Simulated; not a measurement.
# Ta2CrB2: what a guessed cell relaxes into, part 2 of 2

Where does this trial cell of Ta2CrB2 go when cell and atoms are let free?

DFT PBE, scalar-relativistic, plane waves, PAW. Earlier steps stand in the parts before.

**4. Final relaxation**

The end of the coarse run is made exact in the group found at a tolerance of 0.06 Å and reduced to its primitive cell. The moments had died out, so spin is switched off.

The input, input.yaml:

```yaml
crystal:
  lattice:
    - [2.1362865391, 1.2333856084, 4.0193659312]
    - [-2.1362865391, 1.2333856084, 4.0193659312]
    - [0.0, -2.4667712169, 4.0193659312]
  atoms:
    - { symbol: Ta, position: [0.6074783432, 0.6074783432, 0.6074783432] }
    - { symbol: Ta, position: [0.3925216568, 0.3925216568, 0.3925216568] }
    - { symbol: Cr, position: [0.0, 0.0, 0.0] }
    - { symbol: B, position: [0.8068952459, 0.8068952459, 0.8068952459] }
    - { symbol: B, position: [0.1931047541, 0.1931047541, 0.1931047541] }
basis:
  ecutwfc: 420
kpoints:
  mp_grid: { grid: [12, 12, 12] }
hamiltonian:
  xc: pbe
scf:
  occupations: { method: gaussian, width: 0.1 }
output:
  forces: true
  stress: true
  eigenvalues: true
relax:
  adjacent_minimum: "off"
  f_tol: 0.01
  max_steps: 80
  cell: { stress_tol: 0.05 }
```

On the command line:

```console
$ dft run input.yaml --threads 1 --pin off --max-ram 2560MiB --backend cpu --events-out ev --progress --plain --runs-dir out
```

Output:

```text
Warning: RAYON_NUM_THREADS=1 ignored (pool sized by the plan → 1); use --threads N
Engine: dft, x86_64-unknown-linux-gnu
Pseudopotentials: kind: paw
Pseudopotential: Ta, paw, valence charge 13, recommended cutoff 420 eV (normal), Ta.paw
Pseudopotential: Cr, paw, valence charge 14, recommended cutoff 420 eV (normal), Cr.paw
Pseudopotential: B, paw, valence charge 3, recommended cutoff 420 eV (normal), B.paw
Functional definition: PBE
  parameter kappa = 0.804
  parameter beta = 0.06672455060314922
  exchange = pbe_x(kappa = kappa, mu = beta*pi^2/3)
  correlation = pbe_c(beta = beta)
Crystal: 5 atoms, lattice volume = 63.543 Å³
Basis set: ecut = 420 eV, 1231 PW (Γ), exchange–correlation on 64×64×64 points (8 copies of the dense FFT grid, shifted against one another)
Bands: 28, of which v1, the nominal top of the filled ones, is band 23 counted from 1 (22 counted from 0)
Symmetry: 12 space group operations
Space group: R-3m (ITA 166), of the structure as read, at distance tolerance 4.0e-5 Å
k-points: 189 of 1728
Non-local potential: Ta, projectors of the file, l = 0: 3, l = 1: 2, l = 2: 2, l = 3: 1
Non-local potential: Cr, projectors of the file, l = 0: 3, l = 1: 2, l = 2: 3, l = 3: 1
Non-local potential: B, projectors of the file, l = 0: 2, l = 1: 2, l = 2: 1
PAW form: soft (Blöchl's): semilocal exchange-correlation on the pseudo side does not see the compensation charge
PAW one-centre angular grid: Ta, 590 points (default); XC on 64 Gauss nodes
PAW one-centre angular grid: Cr, 590 points (default); XC on 64 Gauss nodes
PAW one-centre angular grid: B, 110 points (default); XC on 64 Gauss nodes
Initial density: superposition of atomic densities (neutral atoms: chi_scale 0, normalization atom), corrected by the library's trained network
Initial wavefunctions: pseudopotential atomic-orbital guess
Functional: x = pbe(κ = 0.804, μ = 0.2195149727645171), c = pbe(β = 0.06672455060314922)
SCF iter   1: F=—  HF=-23550.076943 eV  |F-HF|=—  |Δ(HF+E_count)|=         —  Δρ=1.58e-2  dr2=2.17e-1  ethr=1.77e-3  ⟨swp⟩=4.4  Hψ=20202  notcnv=0
preconditioner: auto → Kerker (q_TF=auto, 2.585 Å⁻¹)  [metal: Δε(μ)=0.014 eV  Ē_g=4.613 eV  σ=0.100 eV  W_gap=0.08  n_scr=14 (ndim 8)  ℏωp=21.8 eV  f_vac=0.000  D(μ)=2.87/eV (n_scr^D=20)]
SCF iter   2: F=—  HF=-23550.062689 eV  |F-HF|=—  |Δ(HF+E_count)|=   1.43e-2  Δρ=6.03e-3  dr2=3.50e-2  ethr=4.72e-4  ⟨swp⟩=1.9  Hψ=7088  notcnv=0
SCF iter   3: F=—  HF=-23550.059655 eV  |F-HF|=—  |Δ(HF+E_count)|=   3.03e-3  Δρ=1.11e-3  dr2=1.03e-3  ethr=7.60e-5  ⟨swp⟩=1.1  Hψ=5292  notcnv=0
SCF iter   4: F=—  HF=-23550.059520 eV  |F-HF|=—  |Δ(HF+E_count)|=   1.34e-4  Δρ=2.28e-4  dr2=2.70e-5  ethr=2.23e-6  ⟨swp⟩=2.1  Hψ=6923  notcnv=0
SCF iter   5: F=—  HF=-23550.059512 eV  |F-HF|=—  |Δ(HF+E_count)|=   8.19e-6  Δρ=5.46e-5  dr2=2.26e-6  ethr=5.86e-8  ⟨swp⟩=2.1  Hψ=6994  notcnv=0
SCF iter   6: F=-23550.059512 eV  HF=-23550.059512 eV  |F-HF|=5.53e-8  |Δ(HF+E_count)|=  5.31e-10  Δρ=1.21e-5  dr2=7.85e-8  ethr=2.17e-10  ⟨swp⟩=5.3  Hψ=23368  notcnv=0
SCF 1 converged in 6 iterations: F = -23550.059512 eV  dr2 = 7.85e-8
relax step   1: F+E_penalty+E_count = -23550.05951204 eV  Δ(F+E_penalty+E_count) = +0.000e0 eV  max|allowed force component| = 8.074e-2 eV/Å  Δτ_max = 0.0000 Å  P = -0.108 GPa  Ω = 63.543 Å³  (6 SCF iters, dr2 threshold 1.00e-7 eV, accepted)
Crystal: 5 atoms, lattice volume = 63.429 Å³
Initial density: handed on by an earlier stage of this run
Initial wavefunctions: those handed on with the density
iter 1 solved again at ethr=5.26e-6 eV; its pass at ethr=3.10e-3 eV (dr2=2.42e-3 eV) is discarded
SCF iter   1: F=—  HF=-23550.060168 eV  |F-HF|=—  |Δ(HF+E_count)|=         —  Δρ=1.46e-3  dr2=2.41e-3  ethr=5.26e-6  ⟨swp⟩=1.0  Hψ=23059  notcnv=0
preconditioner: auto → Kerker (q_TF=auto, 2.586 Å⁻¹)  [metal: Δε(μ)=0.006 eV  Ē_g=4.601 eV  σ=0.100 eV  W_gap=0.03  n_scr=14 (ndim 8)  ℏωp=21.9 eV  f_vac=0.000  D(μ)=2.84/eV (n_scr^D=20)]
SCF iter   2: F=—  HF=-23550.059994 eV  |F-HF|=—  |Δ(HF+E_count)|=   1.73e-4  Δρ=6.72e-4  dr2=5.49e-4  ethr=5.23e-6  ⟨swp⟩=1.0  Hψ=5292  notcnv=0
SCF iter   3: F=—  HF=-23550.059922 eV  |F-HF|=—  |Δ(HF+E_count)|=   7.23e-5  Δρ=1.07e-4  dr2=1.19e-5  ethr=1.19e-6  ⟨swp⟩=1.6  Hψ=5788  notcnv=0
SCF iter   4: F=—  HF=-23550.059917 eV  |F-HF|=—  |Δ(HF+E_count)|=   5.31e-6  Δρ=3.59e-5  dr2=7.25e-7  ethr=2.58e-8  ⟨swp⟩=2.1  Hψ=6793  notcnv=0
iter 5 did not close the SCF: its close was put off for the readings that it lacked (scf_convergence_deferred on its scf_iter line)
SCF iter   5: F=-23550.059917 eV  HF=-23550.059917 eV  |F-HF|=1.46e-8  |Δ(HF+E_count)|=   6.60e-8  Δρ=6.11e-6  dr2=2.54e-8  ethr=1.58e-9  ⟨swp⟩=2.3  Hψ=7405  notcnv=0
SCF iter   6: F=-23550.059917 eV  HF=-23550.059917 eV  |F-HF|=2.11e-9  |Δ(HF+E_count)|=   1.92e-9  Δρ=2.01e-6  dr2=2.66e-9  ethr=5.52e-11  ⟨swp⟩=1.8  Hψ=15328  notcnv=0
SCF 2 converged in 6 iterations: F = -23550.059917 eV  dr2 = 2.66e-9
relax step   2: F+E_penalty+E_count = -23550.05991652 eV  Δ(F+E_penalty+E_count) = -4.045e-4 eV  max|allowed force component| = 6.220e-2 eV/Å  Δτ_max = 0.0061 Å  P = +0.065 GPa  Ω = 63.429 Å³  energy of the carried Pulay correction = +7.483e-5 eV  (6 SCF iters, dr2 threshold 4.07e-7 eV, accepted)
Crystal: 5 atoms, lattice volume = 63.446 Å³
iter 1 solved again at ethr=5.18e-7 eV; its pass at ethr=3.10e-3 eV (dr2=2.38e-4 eV) is discarded
SCF iter   1: F=—  HF=-23550.060203 eV  |F-HF|=—  |Δ(HF+E_count)|=         —  Δρ=4.81e-4  dr2=2.60e-4  ethr=5.18e-7  ⟨swp⟩=2.0  Hψ=26858  notcnv=0
preconditioner: auto → Kerker (q_TF=auto, 2.586 Å⁻¹)  [metal: Δε(μ)=0.008 eV  Ē_g=4.600 eV  σ=0.100 eV  W_gap=0.04  n_scr=14 (ndim 8)  ℏωp=21.9 eV  f_vac=0.000  D(μ)=2.86/eV (n_scr^D=20)]
SCF iter   2: F=—  HF=-23550.060175 eV  |F-HF|=—  |Δ(HF+E_count)|=   2.76e-5  Δρ=2.23e-4  dr2=6.08e-5  ethr=5.18e-7  ⟨swp⟩=1.0  Hψ=5292  notcnv=0
SCF iter   3: F=—  HF=-23550.060162 eV  |F-HF|=—  |Δ(HF+E_count)|=   1.34e-5  Δρ=5.93e-5  dr2=3.68e-6  ethr=1.32e-7  ⟨swp⟩=2.4  Hψ=6810  notcnv=0
iter 4 did not close the SCF: its close was put off for the readings that it lacked (scf_convergence_deferred on its scf_iter line)
SCF iter   4: F=-23550.060161 eV  HF=-23550.060161 eV  |F-HF|=1.04e-7  |Δ(HF+E_count)|=   7.16e-7  Δρ=1.52e-5  dr2=1.62e-7  ethr=7.99e-9  ⟨swp⟩=2.0  Hψ=6795  notcnv=0
iter 5 did not close the SCF: its close was put off for the readings that it lacked (scf_convergence_deferred on its scf_iter line)
SCF iter   5: F=-23550.060161 eV  HF=-23550.060161 eV  |F-HF|=8.51e-9  |Δ(HF+E_count)|=   2.58e-8  Δρ=3.69e-6  dr2=1.05e-8  ethr=3.53e-10  ⟨swp⟩=2.0  Hψ=7316  notcnv=0
SCF iter   6: F=-23550.060161 eV  HF=-23550.060161 eV  |F-HF|=9.09e-11  |Δ(HF+E_count)|=   2.32e-9  Δρ=7.72e-7  dr2=3.01e-10  ethr=2.28e-11  ⟨swp⟩=1.3  Hψ=15738  notcnv=0
SCF 3 converged in 6 iterations: F = -23550.060161 eV  dr2 = 3.01e-10
relax step   3: F+E_penalty+E_count = -23550.06016125 eV  Δ(F+E_penalty+E_count) = -2.447e-4 eV  max|allowed force component| = 1.591e-3 eV/Å  Δτ_max = 0.0014 Å  P = +0.044 GPa  Ω = 63.446 Å³  energy of the carried Pulay correction = +6.338e-5 eV  (6 SCF iters, dr2 threshold 5.00e-7 eV, accepted)
Crystal: 5 atoms, lattice volume = 63.467 Å³
iter 1 solved again at ethr=7.16e-8 eV; its pass at ethr=3.10e-3 eV (dr2=3.30e-5 eV) is discarded
SCF iter   1: F=—  HF=-23550.060155 eV  |F-HF|=—  |Δ(HF+E_count)|=         —  Δρ=1.97e-4  dr2=3.35e-5  ethr=7.16e-8  ⟨swp⟩=2.0  Hψ=26832  notcnv=0
preconditioner: auto → Kerker (q_TF=auto, 2.586 Å⁻¹)  [metal: Δε(μ)=0.005 eV  Ē_g=4.599 eV  σ=0.100 eV  W_gap=0.03  n_scr=14 (ndim 8)  ℏωp=21.9 eV  f_vac=0.000  D(μ)=2.86/eV (n_scr^D=20)]
SCF iter   2: F=—  HF=-23550.060162 eV  |F-HF|=—  |Δ(HF+E_count)|=   7.45e-6  Δρ=7.70e-5  dr2=5.27e-6  ethr=7.16e-8  ⟨swp⟩=1.0  Hψ=5295  notcnv=0
SCF iter   3: F=—  HF=-23550.060154 eV  |F-HF|=—  |Δ(HF+E_count)|=   8.13e-6  Δρ=2.19e-5  dr2=4.10e-7  ethr=1.15e-8  ⟨swp⟩=1.0  Hψ=5295  notcnv=0
iter 4 did not close the SCF: its close was put off for the readings that it lacked (scf_convergence_deferred on its scf_iter line)
SCF iter   4: F=-23550.060154 eV  HF=-23550.060154 eV  |F-HF|=1.09e-8  |Δ(HF+E_count)|=   5.93e-8  Δρ=5.13e-6  dr2=1.61e-8  ethr=8.91e-10  ⟨swp⟩=2.0  Hψ=5840  notcnv=0
iter 5 did not close the SCF: its close was put off for the readings that it lacked (scf_convergence_deferred on its scf_iter line)
SCF iter   5: F=-23550.060154 eV  HF=-23550.060154 eV  |F-HF|=8.73e-11  |Δ(HF+E_count)|=   2.53e-9  Δρ=6.66e-7  dr2=2.29e-10  ethr=3.49e-11  ⟨swp⟩=2.0  Hψ=7077  notcnv=0
SCF iter   6: F=-23550.060154 eV  HF=-23550.060154 eV  |F-HF|=0.00e0  |Δ(HF+E_count)|=  5.09e-11  Δρ=1.82e-7  dr2=1.94e-11  ethr=1.00e-12  ⟨swp⟩=1.1  Hψ=15061  notcnv=0
SCF 4 converged in 6 iterations: F = -23550.060154 eV  dr2 = 1.94e-11
relax step   4: F+E_penalty+E_count = -23550.06015427 eV  Δ(F+E_penalty+E_count) = +6.983e-6 eV  max|allowed force component| = 1.136e-3 eV/Å  Δτ_max = 0.0002 Å  P = -0.035 GPa  Ω = 63.467 Å³  energy of the carried Pulay correction = +4.946e-5 eV  (6 SCF iters, dr2 threshold 2.90e-8 eV, accepted)
Initial wavefunctions: pseudopotential atomic-orbital guess (no wavefunctions were taken with the density)
iter 1 solved again at ethr=2.45e-7 eV; its pass at ethr=3.10e-3 eV (dr2=1.13e-4 eV) is discarded
SCF iter   1: F=—  HF=-23550.060102 eV  |F-HF|=—  |Δ(HF+E_count)|=         —  Δρ=5.46e-6  dr2=3.52e-9  ethr=2.45e-7  ⟨swp⟩=3.0  Hψ=32888  notcnv=0
eigensolver tolerance schedule: the retry pair's looser diagonalisation over-reported the residual by 32109.04 of it (diagonalisation noise at an unbounded share of the residual, at the tolerance the schedule requests for it); recorded, not acted on — ethr = c·dr2/N_el stays at c = 1.0e-1
preconditioner: auto → Kerker (q_TF=auto, 2.586 Å⁻¹)  [metal: Δε(μ)=0.006 eV  Ē_g=4.599 eV  σ=0.100 eV  W_gap=0.03  n_scr=14 (ndim 8)  ℏωp=21.9 eV  f_vac=0.000  D(μ)=2.85/eV (n_scr^D=20)]
SCF iter   2: F=—  HF=-23550.060105 eV  |F-HF|=—  |Δ(HF+E_count)|=   2.93e-6  Δρ=2.93e-6  dr2=9.30e-10  ethr=7.64e-12  ⟨swp⟩=3.5  Hψ=13250  notcnv=0
SCF iter   3: F=—  HF=-23550.060105 eV  |F-HF|=—  |Δ(HF+E_count)|=   1.82e-9  Δρ=1.29e-6  dr2=1.39e-10  ethr=2.02e-12  ⟨swp⟩=2.5  Hψ=7181  notcnv=0
iter 4 did not close the SCF: its close was put off for the readings that it lacked (scf_convergence_deferred on its scf_iter line)
SCF iter   4: F=-23550.060105 eV  HF=-23550.060105 eV  |F-HF|=3.64e-12  |Δ(HF+E_count)|=  4.80e-10  Δρ=6.31e-8  dr2=2.85e-12  ethr=1.00e-12  ⟨swp⟩=2.5  Hψ=7335  notcnv=0
iter 5 did not close the SCF: its close was put off for the readings that it lacked (scf_convergence_deferred on its scf_iter line)
SCF iter   5: F=-23550.060105 eV  HF=-23550.060105 eV  |F-HF|=0.00e0  |Δ(HF+E_count)|=  3.64e-12  Δρ=2.99e-8  dr2=4.27e-13  ethr=1.00e-12  ⟨swp⟩=1.0  Hψ=5292  notcnv=0
iter 6 did not close the SCF: its close was put off for the readings that it lacked (scf_convergence_deferred on its scf_iter line)
SCF iter   6: F=-23550.060105 eV  HF=-23550.060105 eV  |F-HF|=0.00e0  |Δ(HF+E_count)|=  3.64e-12  Δρ=8.75e-9  dr2=5.49e-14  ethr=1.00e-12  ⟨swp⟩=1.0  Hψ=5292  notcnv=0
iter 7 did not close the SCF: its close was put off for the readings that it lacked (scf_convergence_deferred on its scf_iter line)
SCF iter   7: F=-23550.060105 eV  HF=-23550.060105 eV  |F-HF|=3.64e-12  |Δ(HF+E_count)|=  3.64e-12  Δρ=2.38e-9  dr2=4.37e-15  ethr=1.00e-12  ⟨swp⟩=1.0  Hψ=5292  notcnv=0
SCF iter   8: F=-23550.060105 eV  HF=-23550.060105 eV  |F-HF|=3.64e-12  |Δ(HF+E_count)|=    0.00e0  Δρ=5.52e-10  dr2=2.19e-16  ethr=1.00e-12  ⟨swp⟩=1.0  Hψ=11343  notcnv=0
SCF 5 converged in 8 iterations: F = -23550.060105 eV  dr2 = 2.19e-16
relax step   5: F+E_penalty+E_count = -23550.06010450 eV  Δ(F+E_penalty+E_count) = +4.976e-5 eV  max|allowed force component| = 1.134e-3 eV/Å  Δτ_max = 0.0000 Å  P = -0.035 GPa  Ω = 63.467 Å³  stress off target by 3.72e-2 GPa  SCF on the basis re-selected at this cell (its energy is not comparable with the rows above)  (8 SCF iters)
basis re-selected at this cell: Δ(F+E_penalty+E_count) = +4.976e-5 eV, ΔP = -0.001 GPa vs the last step (what re-selecting the basis moved, of the pressure what is left beyond the Pulay correction that the steps carried, after the strain that the cell walked since its last selection, with what the two solves' SCF thresholds leave and, on support functions, any second-order correction that the steps lacked; it is no measure of the basis error at this ecutwfc). This SCF's stress stands 3.72e-2 GPa from its target on what of the cell is left free (relax.cell.stress_tol is 5.00e-2 GPa) and its largest allowed force component is 1.13e-3 eV/Å (relax.f_tol is 1.00e-2 eV/Å): within both
SCF converged after 8 iterations
Free energy (F): -23550.060105 eV
Harris-Foulkes:  -23550.060105 eV  (|F-HF|=3.64e-12)
Internal energy: -23550.045831 eV  (E = F + TS)
E sigma→0 (E₀):  -23550.052968 eV
Entropy (-TS):   -0.014273 eV (-2.855 meV/atom)
Fermi energy:    16.576574 eV
--- Per-component energies (eV) ---
  E_band       = -386.490724
  E_kinetic    = 1165.997005
  E_local      = -2988.331553  (includes V_loc(G=0)·N_el)
  E_nonlocal   = 136.946140
  E_hartree    = 1217.273131
  E_xc         = -638.586368
  E_vxc        = -659.710592  (∫ρ·V_xc dr)
  E_paw        = -18148.415386  (= ΣΔE_a)
  E_vpaw       = -475.938651  (= ΣTr[D̂ρ^β])
  E_aug_tail   = 0.000666  (compensation charges beyond the density's cutoff)
  E_ewald      = -4294.929465
  E_smearing   = -0.014273  (= −TS)
  E_closure    = 0.000000  (closes the sum)
  Σ components = -23550.060105   (vs F -23550.060105, Δ=0.00e0)
--- Forces (eV/Å), atoms counted from 1 ---
  atom   1  Ta     0.00000000    -0.00000000     0.00113398
  atom   2  Ta    -0.00000000     0.00000000    -0.00113398
  atom   3  Cr     0.00000000    -0.00000000     0.00000000
  atom   4  B      0.00000000     0.00000000    -0.00039603
  atom   5  B      0.00000000    -0.00000000     0.00039603
  max |Σ_I F_I| component: 5.32e-17 eV/Å
--- Stress (GPa, compression-positive) ---
       -0.037152       0.000000       0.000000
        0.000000      -0.037152      -0.000000
        0.000000      -0.000000      -0.030964
  P = ⅓ Tr σ = -0.0351 GPa (-0.351 kbar)
--- Band table (eV; the first three rows and the last of 189) ---
  k-point 0: bands = ["-54.7997", "-50.8084", "-50.6459", "-26.3193", "-26.1590", "-26.1590", "-17.9930", "-17.4851", "-17.4851", "-17.1918", "-17.1918", "-16.8281", "5.9366", "11.7314", "12.2958", "12.2958", "13.6218", "13.9203", "13.9203", "15.4692", "15.4692", "15.8116", "15.9465", "17.0111", "17.0111", "18.0640", "18.0640", "19.3314"]
  k-point 1: bands = ["-54.7996", "-50.8072", "-50.6474", "-26.3195", "-26.1594", "-26.1585", "-17.9919", "-17.4881", "-17.4857", "-17.1920", "-17.1909", "-16.8279", "6.0308", "11.5316", "12.2556", "12.4239", "13.4015", "14.0371", "14.0494", "15.3815", "15.4407", "15.7667", "16.0306", "16.9737", "17.0323", "18.0607", "18.1909", "19.3417"]
  k-point 2: bands = ["-54.7993", "-50.8035", "-50.6517", "-26.3201", "-26.1604", "-26.1569", "-17.9883", "-17.4997", "-17.4872", "-17.1890", "-17.1883", "-16.8278", "6.3054", "11.1014", "12.1788", "12.6430", "13.1611", "13.9000", "14.3725", "15.2422", "15.3723", "15.8166", "16.1800", "16.9840", "17.0727", "18.0235", "18.3906", "19.4215"]
  k-point 188: bands = ["-54.7997", "-50.7320", "-50.7236", "-26.3201", "-26.1590", "-26.1590", "-17.7916", "-17.6002", "-17.6002", "-17.0708", "-17.0708", "-17.0486", "7.5615", "9.5228", "12.7226", "12.7226", "13.5103", "13.5480", "13.5480", "13.9079", "15.6861", "15.6861", "16.2621", "16.2621", "16.7650", "18.5214", "18.5214", "19.8372"]
--- Relaxed structure (4 steps of the walk, 4 accepted, 1 SCFs on fresh bases) ---
  F+E_penalty+E_count = -23550.06010450 eV   max|allowed force component| = 1.134e-3 eV/Å   (the final SCF, on the basis selected at the relaxed cell)
  cell:  # Å, volume = 63.4674 Å³
    - [2.133181118147076, 1.2315926927757463, 4.02628638784389]
    - [-2.133181118147076, 1.2315926927757463, 4.02628638784389]
    - [-2.0101384678646465e-33, -2.4631853856015775, 4.026286387828569]
  atoms:
    - { symbol: Ta, position: [0.6070526990455272, 0.6070526990455272, 0.6070526990455273] }
    - { symbol: Ta, position: [0.3929473009544726, 0.3929473009544726, 0.3929473009544727] }
    - { symbol: Cr, position: [1.2260345555958425e-31, 1.2259594279577222e-31, -2.451644594146329e-31] }
    - { symbol: B, position: [0.8065291546852361, 0.8065291546852361, 0.8065291546852362] }
    - { symbol: B, position: [0.19347084531476347, 0.19347084531476347, 0.19347084531476352] }
```

Run time: 3.5 min. Hardware: 1 thread of Intel Xeon at 2.50GHz (Skylake/Cascade Lake), shared host; peak memory 0.59 GiB.

Relaxation path:

| step | E - E(step 1) (eV/cell) | largest force component (eV/Å) | pressure (GPa) | volume (Å³) |
| --- | --- | --- | --- | --- |
| 1 | 0.0000 | 0.0807 | -0.11 | 63.54 |
| 2 | -0.0004 | 0.0622 | 0.07 | 63.43 |
| 3 | -0.0006 | 0.0016 | 0.04 | 63.45 |
| 4 | -0.0006 | 0.0011 | -0.03 | 63.47 |
| 5 | -0.0006 | 0.0011 | -0.04 | 63.47 |

Step 1 is the start. Step 5 repeats the geometry before it on a plane-wave basis chosen anew for that cell, so its energy need not be comparable with the rows above.

Lengths and angles in the start's conventional setting:

|  | before | after | change |
| --- | --- | --- | --- |
| a (Å) | 4.273 | 4.266 | -0.1 % |
| b (Å) | 4.273 | 4.266 | -0.1 % |
| c (Å) | 12.058 | 12.079 | +0.2 % |
| volume (Å³/atom) | 12.71 | 12.69 | -0.1 % |
| shortest distance (Å) | 2.328 | 2.337 | +0.4 % |
| space group (0.01 Å) | R-3m | R-3m | same |

Forces and stress were held to the start's 12 operations: a distortion of lower symmetry was not tested.

**5. Changed: xc pbesol, chi_scale 0.0**

The input, input.yaml:

```yaml
crystal:
  lattice:
    - [2.1331811181, 1.2315926928, 4.0262863878]
    - [-2.1331811181, 1.2315926928, 4.0262863878]
    - [0.0, -2.4631853856, 4.0262863878]
  atoms:
    - { symbol: Ta, position: [0.607052699, 0.607052699, 0.607052699] }
    - { symbol: Ta, position: [0.392947301, 0.392947301, 0.392947301] }
    - { symbol: Cr, position: [0.0, 0.0, 0.0] }
    - { symbol: B, position: [0.8065291547, 0.8065291547, 0.8065291547] }
    - { symbol: B, position: [0.1934708453, 0.1934708453, 0.1934708453] }
basis:
  ecutwfc: 420
kpoints:
  mp_grid: { grid: [12, 12, 12] }
hamiltonian:
  xc: pbesol
scf:
  occupations: { method: gaussian, width: 0.1 }
  initial_density: { chi_scale: 0.0 }
output:
  forces: true
  eigenvalues: true
  stress: true
```

On the command line:

```console
$ dft run input.yaml --threads 1 --pin off --max-ram 2560MiB --backend cpu --events-out ev --progress --plain --runs-dir out
```

Output, shortened:

```text
Warning: RAYON_NUM_THREADS=1 ignored (pool sized by the plan → 1); use --threads N
[...]
[... 4 set-up lines as earlier in the session ...]
Functional definition: PBEsol
[...]
Crystal: 5 atoms, lattice volume = 63.467 Å³
Basis set: ecut = 420 eV, 1231 PW (Γ), exchange–correlation on 64×64×64 points (8 copies of the dense FFT grid, shifted against one another)
Bands: 28, of which v1, the nominal top of the filled ones, is band 23 counted from 1 (22 counted from 0)
[... 2 set-up lines as earlier in the session ...]
k-points: 189 of 1728
[...]
SCF iter   1: F=—  HF=-23267.748644 eV  |F-HF|=—  |Δ(HF+E_count)|=         —  Δρ=2.22e-1  dr2=4.13e1  ethr=3.10e-3  ⟨swp⟩=4.4  Hψ=19708  notcnv=0
[...]
SCF iter   9: F=-23263.603686 eV  HF=-23263.603686 eV  |F-HF|=3.05e-8  |Δ(HF+E_count)|=   1.38e-7  Δρ=7.30e-6  dr2=3.36e-8  ethr=2.17e-10  ⟨swp⟩=7.3  Hψ=24582  notcnv=0
[...]
SCF converged after 9 iterations
Free energy (F): -23263.603686 eV
[...]
E sigma→0 (E₀):  -23263.596458 eV
Entropy (-TS):   -0.014457 eV (-2.891 meV/atom)
Fermi energy:    16.443561 eV
[...]
--- Forces (eV/Å), atoms counted from 1 ---
  atom   1  Ta     0.00000000     0.00000000     0.04645275
  atom   2  Ta     0.00000000    -0.00000000    -0.04645275
  atom   3  Cr     0.00000000     0.00000000     0.00000000
  atom   4  B      0.00000000    -0.00000000     0.00254290
  atom   5  B     -0.00000000     0.00000000    -0.00254290
[...]
--- Stress (GPa, compression-positive) ---
       -6.618136       0.000000       0.000000
        0.000000      -6.618136      -0.000000
        0.000000      -0.000000      -6.144448
  P = ⅓ Tr σ = -6.4602 GPa (-64.602 kbar)
--- Band table (eV; the first three rows and the last of 189) ---
[...]
```

Wall time 42 s (1 thread of Intel Xeon at 2.50GHz (Skylake/Cascade Lake), shared host); peak memory 0.55 GiB.

```tsv
run	ending	energy change	pressure (GPa)	gap (eV)	force (eV/Å)	cycles	time
step 4	converged	-	0.0	0.00	0.00	-	3.5 min
variant	converged	not comparable	-6.5	0.00	0.05	9	42 s
```

Total energies don't compare across a change of functional; the pressure goes from 0.0 to -6.5 GPa and the largest force goes from 0.00 to 0.05 eV/Å. At this fixed cell a lower pressure means that this functional prefers a smaller volume than the reference.

**6. Summary of results**

What follows sums up all 2 parts. Changes of volume or cell count from the first structure of part 1.

| quantity | value |
| --- | --- |
| symmetry at the end (tolerance 0.05 Å) | space group R-3m (No. 166) |
| conventional cell | a = 4.266 Å, b = 4.266 Å, c = 12.079 Å, α = 90.00°, β = 90.00°, γ = 120.00° |
| volume | 12.69 Å³/atom |
| energy over the elements | +0.81 eV/atom |
| gap on the mesh | none (metal) |

What this shows: The space group R-3m (No. 166) is kept, and the volume per atom grows by 7.2 % from the first guess. With a positive formation energy it can't be a ground state. No finished test with a distortion of lower symmetry is shown, so the end may be a saddle point. The runs treat Ta without spin-orbit coupling. A spin-polarised run here lost its starting moments, which speaks against magnetism, though one start doesn't rule it out. Other magnetic orders were not searched.
